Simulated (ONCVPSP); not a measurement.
**Ga: generating and testing an ONCV potential**

Aim: build the potential from the settings below, then test how well it stands in for the atom: other configurations, scattering, ghost states and the plane-wave cutoff that it needs.

Method: ONCVPSP 4.0.1.1 (patched build), PBE, scalar-relativistic.

## 1. The atom and the settings

The settings as typed:

```
element                 : gallium (Ga, Z = 31)
type                    : optimised norm-conserving Vanderbilt (ONCV)
frozen core             : [Ar]
valence charge          : 13
reference configuration : 3d10 4s2 4p1
partial waves           : 4s: rc 1.55 bohr, ncon 4, nbas 8, qcut 4.9 1/bohr, 2 projectors, debl 3.4 Ha; 4p: rc 2.00 bohr, ncon 3, nbas 7, qcut 4.1 1/bohr, 2 projectors, debl 2 Ha; 3d: rc 0.90 bohr, ncon 3, nbas 7, qcut 15.8 1/bohr, 1 projector
local potential         : polynomial inside 0.75 bohr (lpopt 5, dvloc0 -1 Ha)
core correction         : not asked for
```

## 2. Generating the potential

The input, Ga.dat:

```
# ATOM AND REFERENCE CONFIGURATION
# atsym  z   nc   nv     iexc    psfile
  Ga 31.00    5    3        4      upf
#
#   n    l    f
    1    0    2.00
    2    0    2.00
    2    1    6.00
    3    0    2.00
    3    1    6.00
    3    2   10.00
    4    0    2.00
    4    1    1.00
#
# PSEUDOPOTENTIAL AND OPTIMIZATION
# lmax
    2
#
#   l,   rc,      ep,       ncon, nbas, qcut
    0    1.55    0.00    4    8    4.90
    1    2.00    0.00    3    7    4.10
    2    0.90    0.00    3    7   15.80
#
# LOCAL POTENTIAL
# lloc, lpopt,  rc(5),   dvloc0
    4    5    0.75   -1.00
#
# VANDERBILT-KLEINMAN-BYLANDER PROJECTORs
# l, nproj, debl
    0    2    3.40
    1    2    2.00
    2    1    2.50
#
# MODEL CORE CHARGE
# icmod, fcfact, rcfact
    0    0.00    0.00
#
# LOG DERIVATIVE ANALYSIS
# epsh1, epsh2, depsh
   -2.00    5.00    0.02
#
# OUTPUT GRID
# rlmax, drl
    6.00    0.01
#
# TEST CONFIGURATIONS
# ncnf
    4
# nvcnf
#   n    l    f
    3
    3    2   10.00
    4    0    2.00
    4    1    0.00
#
    3
    3    2   10.00
    4    0    1.00
    4    1    0.00
#
    3
    3    2   10.00
    4    0    0.00
    4    1    0.00
#
    3
    3    2   10.00
    4    0    2.00
    4    1    0.50
#
```

Command:

```sh
$ oncvpsp.x < Ga.dat > Ga.out
```

Output in Ga.out (without the consistency checks and plot data):

```text
ONCVPSP  (Optimized Norm-Conservinng Vanderbilt PSeudopotential)
scalar-relativistic version 4.0.1.1, modified

#   n    l    f        energy (Ha)
    1    0    2.00    -3.7594425E+02
    2    0    2.00    -4.6389588E+01
    2    1    6.00    -4.0381495E+01
    3    0    2.00    -5.4435284E+00
    3    1    6.00    -3.6330117E+00
    3    2   10.00    -7.0391502E-01
    4    0    2.00    -3.2885947E-01
    4    1    1.00    -9.4783800E-02

Reference configufation results
  iterations    31
  all-electron total energy (Ha)   -1.94393780D+03

Begin loop to  construct optimized pseudo wave functions
and semi-local pseudopoentials for all angular momenta

   Wellstate for l =  0  n =  6
     eigenvalue =   3.0711
     asymptotic potential =   3.5711
     half-point radius =  3.2158

Calculating optimized projector #   1

 for l=   0

    Fraction of norm inside rc  0.181717
    Optimizing pswf for qcut=   4.89 a_B^-1,  ecut=  11.95 Ha
    Residual kinetic energy error=  1.57D-04 Ha

    Energy error per electron        Cutoff
         Ha          eV             Ha
         0.01000     0.27211        4.99
         0.00100     0.02721        7.46
         0.00010     0.00272       32.15
         0.00001     0.00027       72.92

Calculating optimized projector #   2

 for l=   0

    Fraction of norm inside rc  0.101531
    Optimizing pswf for qcut=   4.89 a_B^-1,  ecut=  11.95 Ha
    Residual kinetic energy error=  5.46D-03 Ha

    Energy error per electron        Cutoff
         Ha          eV             Ha
         0.01000     0.27211       10.86
         0.00100     0.02721       15.86
         0.00010     0.00272       63.19
         0.00001     0.00027       98.67

   Wellstate for l =  1  n =  6
     eigenvalue =   1.9052
     asymptotic potential =   2.4052
     half-point radius =  4.3819

Calculating optimized projector #   1

 for l=   1

    Fraction of norm inside rc  0.161373
    Optimizing pswf for qcut=   4.09 a_B^-1,  ecut=   8.38 Ha
    Residual kinetic energy error=  4.76D-05 Ha

    Energy error per electron        Cutoff
         Ha          eV             Ha
         0.01000     0.27211        1.38
         0.00100     0.02721        4.35
         0.00010     0.00272        7.50
         0.00001     0.00027       23.11

Calculating optimized projector #   2

 for l=   1

    Fraction of norm inside rc  0.133007
    Optimizing pswf for qcut=   4.09 a_B^-1,  ecut=   8.38 Ha
    Residual kinetic energy error=  6.91D-04 Ha

    Energy error per electron        Cutoff
         Ha          eV             Ha
         0.01000     0.27211        5.30
         0.00100     0.02721        7.99
         0.00010     0.00272       16.03
         0.00001     0.00027       41.14

Calculating optimized projector #   1

 for l=   2

    Fraction of norm inside rc  0.676508
    Optimizing pswf for qcut=  15.78 a_B^-1,  ecut= 124.52 Ha
    Residual kinetic energy error=  2.14D-05 Ha

    Energy error per electron        Cutoff
         Ha          eV             Ha
         0.01000     0.27211       89.56
         0.00100     0.02721      104.42
         0.00010     0.00272      116.02
         0.00001     0.00027      198.56

Construct Vanderbilt / Kleinmman-Bylander projectors

B matrix Hermiticity error, ll=   0
   1   2   -1.8863E-04

  Orthonormal projector coefficients  1.7238E+01  5.8460E+00

B matrix Hermiticity error, ll=   1
   1   2   -6.6209E-05

  Orthonormal projector coefficients  7.1582E+00  4.3924E-01

Pseudoatom total energy  -75.946152

Diagnostic tests using Vanderbilt-Kleinman-Bylander pseudopotentials
  1 or more projectors used as specified by nproj input data

   l    rcore       rmatch      e in        delta e   norm test  slope test

   0   1.5507269   1.5978104  -0.3288595   0.0000001   1.0000407   1.0000313
run_diag: lschvkbbe ERROR   2   1   0  60  3.07114053E+00  2.71402648E+00
   0   1.5507269   1.5978104   3.0711405  -0.3571141   0.1191936   0.2132697

   1   2.0056193   2.0665143  -0.0947838   0.0000076   1.0000446   0.9998771
   1   2.0056193   2.0665143   1.9052162   0.0000159   1.0001097   1.0001097

   2   0.9051427   0.9326248  -0.7039150  -0.0001155   0.9999902   0.9999220

 Testing for bound ghosts
   n   l    E NL Schr. Eq   E Basis Diag.   E Cutoff

       0                       -3.825815    107.99  WARNING - GHOST(-)
   1   0       -0.328859       -0.303718    107.99

   2   1       -0.094776       -0.069133     54.71

   3   2       -0.704031       -0.690995    224.55

 Testing for highly-localized positive-energy ghosts
       l    <radius>/rc     E Basis Diag.   E Cutoff

       0        0.949883       16.862849    107.99  WARNING - GHOST(+)

       1        0.272182        1.140247     54.71  WARNING - GHOST(+)

Test configuration 0

   n   l     f        eae           eps        diff
   1   0  2.0000 -375.94425129
   2   0  2.0000  -46.38958798
   2   1  6.0000  -40.38149478
   3   0  2.0000   -5.44352838
   3   1  6.0000   -3.63301169
   3   2 10.0000   -0.70391502   -0.70403051   -1.15D-04
   4   0  2.0000   -0.32885947   -0.32885937    9.29D-08
   4   1  1.0000   -0.09478380   -0.09477615    7.65D-06

    Total energies and differences
      AE_ref= -1.94393780D+03  AE_tst= -1.94393780D+03  dif=  0.00D+00
      PS_ref= -7.59461523D+01  PS_tst= -7.59461523D+01  dif=  1.28D-13
      PSP excitation error= -1.28D-13

Test configuration 1

   n   l     f        eae           eps        diff
   1   0  2.0000 -376.25088414
   2   0  2.0000  -46.69347132
   2   1  6.0000  -40.68571976
   3   0  2.0000   -5.74784119
   3   1  6.0000   -3.93746457
   3   2 10.0000   -1.00775638   -1.00663917    1.12D-03
   4   0  2.0000   -0.60019325   -0.60016669    2.66D-05

    Total energies and differences
      AE_ref= -1.94393780D+03  AE_tst= -1.94372876D+03  dif=  2.09D-01
      PS_ref= -7.59461523D+01  PS_tst= -7.57371107D+01  dif=  2.09D-01
      PSP excitation error= -4.28D-06

Test configuration 2

   n   l     f        eae           eps        diff
   1   0  2.0000 -376.70002363
   2   0  2.0000  -47.13262576
   2   1  6.0000  -41.12570041
   3   0  2.0000   -6.19075951
   3   1  6.0000   -4.38038008
   3   2 10.0000   -1.44638641   -1.44107866    5.31D-03
   4   0  1.0000   -0.95804225   -0.95696191    1.08D-03

    Total energies and differences
      AE_ref= -1.94393780D+03  AE_tst= -1.94295231D+03  dif=  9.85D-01
      PS_ref= -7.59461523D+01  PS_tst= -7.49598900D+01  dif=  9.86D-01
      PSP excitation error= -7.72D-04

Test configuration 3

psatom: WARNING lschvkbb convergence error n,l,iter=   2   1   4
ea(ii),et,emin,emax -1.030896E-01 -1.133986E-01 -1.133986E-01 -1.133986E-01
run_config: WARNING for fully non-local PS atom, stg. 1
 WARNING no output for configuration 4

Test configuration 4

   n   l     f        eae           eps        diff
   1   0  2.0000 -376.08603799
   2   0  2.0000  -46.53045542
   2   1  6.0000  -40.52248217
   3   0  2.0000   -5.58454472
   3   1  6.0000   -3.77408849
   3   2 10.0000   -0.84483076   -0.84450923    3.22D-04
   4   0  2.0000   -0.45671221   -0.45671194    2.75D-07
   4   1  0.5000   -0.20660640   -0.20658792    1.85D-05

    Total energies and differences
      AE_ref= -1.94393780D+03  AE_tst= -1.94386319D+03  dif=  7.46D-02
      PS_ref= -7.59461523D+01  PS_tst= -7.58715377D+01  dif=  7.46D-02
      PSP excitation error= -2.49D-06
```

It took 4 s on 1 thread of Neoverse-N1, shared host.

All-electron and pseudo partial waves u(r) = r·R(r), from the program's wave files:

```csv
r (bohr),4s AE,4s PS
0.100,0.1309,0.0036
0.200,0.1352,0.0111
0.300,-0.0983,0.0253
0.400,-0.2702,0.0473
0.500,-0.3138,0.0779
0.600,-0.2572,0.1182
0.700,-0.1439,0.1687
0.800,-0.0078,0.2279
0.900,0.1298,0.2925
1.000,0.2575,0.3588
1.100,0.3694,0.4241
1.200,0.4636,0.4874
1.300,0.5402,0.5473
1.400,0.6002,0.6012
1.500,0.6454,0.6454
1.600,0.6775,0.6775
1.700,0.6984,0.6984
1.800,0.7097,0.7097
1.900,0.7129,0.7129
2.000,0.7093,0.7093
2.100,0.7003,0.7002
2.200,0.6867,0.6867
2.300,0.6695,0.6695
2.400,0.6495,0.6495
2.500,0.6274,0.6274
2.600,0.6038,0.6037
```

## 3. The configuration tests of the same run

1 test gave no usable energy difference (3d10 4s0 4p0).

Excitation and ionisation energies from 3d10 4s2 4p1, with the error of the potential.

| valence configuration | charge | ΔE all-electron (eV) | error AE − PS (meV) |
| --- | --- | --- | --- |
| 3d10 4s2 4p0 | +1 | 5.688 | -0.1 |
| 3d10 4s1 4p0 | +2 | 26.817 | -21 |
| 3d10 4s2 4p0.5 | +0.5 | 2.030 | -0.1 |

## 4. Scattering by logarithmic derivatives

Taken from the files of the generation run. The phase is arctan(r·R′/R) of the radial function R, unwrapped, with energies in Ha. A pole is an energy at which the radial function vanishes at the test radius. The pseudo phase is shifted by a multiple of π to meet the all-electron one at the reference energy. Levels narrower than the energy grid can be missing from the poles. The last column is the largest difference on the grid between −0.5 and +0.5 Ha.

| channel | radius (bohr) | reference (Ha) | poles AE | poles PS | window around the reference with phases within 0.05 rad (Ha) | largest difference near zero (rad) |
| --- | --- | --- | --- | --- | --- | --- |
| s | 1.57 | -0.33 | 3.90 | 3.90 | the whole range | 0.000 |
| p | 2.03 | -0.09 | 1.98 | 1.14, 1.98 | below 1.1 | 0.001 |
| d | 0.92 | -0.70 | 1.79 | 1.88 | below 4.9 | 0.002 |

Phases (rad) along the scan:

```csv
E (Ha),d AE,d PS,s AE,s PS
-1.98,-0.362,-0.354,0.976,0.983
-1.62,-0.623,-0.620,0.853,0.857
-1.26,-0.843,-0.842,0.666,0.669
-0.90,-1.016,-1.016,0.378,0.379
-0.54,-1.149,-1.149,-0.030,-0.030
-0.18,-1.254,-1.253,-0.468,-0.468
0.18,-1.337,-1.335,-0.807,-0.807
0.54,-1.405,-1.401,-1.030,-1.029
0.90,-1.461,-1.457,-1.175,-1.175
1.26,-1.510,-1.504,-1.275,-1.275
1.62,-1.553,-1.544,-1.347,-1.347
1.98,-1.591,-1.581,-1.402,-1.402
2.34,-1.627,-1.614,-1.445,-1.445
2.70,-1.660,-1.645,-1.481,-1.481
3.06,-1.693,-1.673,-1.512,-1.512
3.42,-1.725,-1.701,-1.539,-1.539
3.78,-1.757,-1.729,-1.563,-1.563
4.14,-1.790,-1.756,-1.586,-1.586
4.50,-1.824,-1.783,-1.608,-1.608
4.86,-1.861,-1.811,-1.630,-1.629
```

## 5. Plane-wave cutoff and ghosts

From the same output: the cutoffs (Ha) at which the residual kinetic energy of the hardest occupied pseudo-wave falls to 1 and 0.1 mHa per electron are 104 Ha and 116 Ha.

The program's own ghost test: GHOST(-) flagged for s at -104.1 eV; GHOST(+) flagged for s at 458.9 eV, p at 31.0 eV.

Cutoff (Ha) at which the first wave of each channel reaches a given error (Ha per electron):

```csv
error,s,p,d
1.0e-02,5.0,1.4,89.6
3.2e-03,6.3,1.9,97.5
1.0e-03,7.5,4.4,104.4
3.2e-04,9.1,6.2,110.4
1.0e-04,32.1,7.5,116.0
3.2e-05,64.8,9.6,122.7
1.0e-05,72.9,23.1,198.6
```

## 6. Summary of results

| quantity | value |
| --- | --- |
| cutoffs for 1 and 0.1 mHa per electron, occupied waves | 104 Ha and 116 Ha |
| bound ghosts | s at -104.11 eV |
| GHOST(+) flags | s at 459 eV, p at 31 eV |
| largest test error (AE − PS) | -21 meV, for 3d10 4s1 4p0 (1 test unsolved) |
| largest phase difference near zero energy, channels read | 0.002 rad |

What this shows: It has a bound ghost (s), a state that the atom doesn't have, and that rules the file out. The worst unpolarised test, 3d10 4s1 4p0, is off by 21 meV on 26.8 eV; by total energies transferability rates as good where solved. Atomic tests can pass in spite of a ghost, since they solve only for the levels asked. Of the tests 1 gave no usable energy difference, which is a warning in itself. By its cutoff, 104 Ha for the looser tolerance, it is very hard. At the looser tolerance the 3d wave is the slowest; 4s needs 7 Ha. Near zero energy the phases of the channels with partial waves agree within 0.002 rad. The program also flags highly localised states, GHOST(+) (s, p). All of this concerns the isolated atom, not yet a solid.
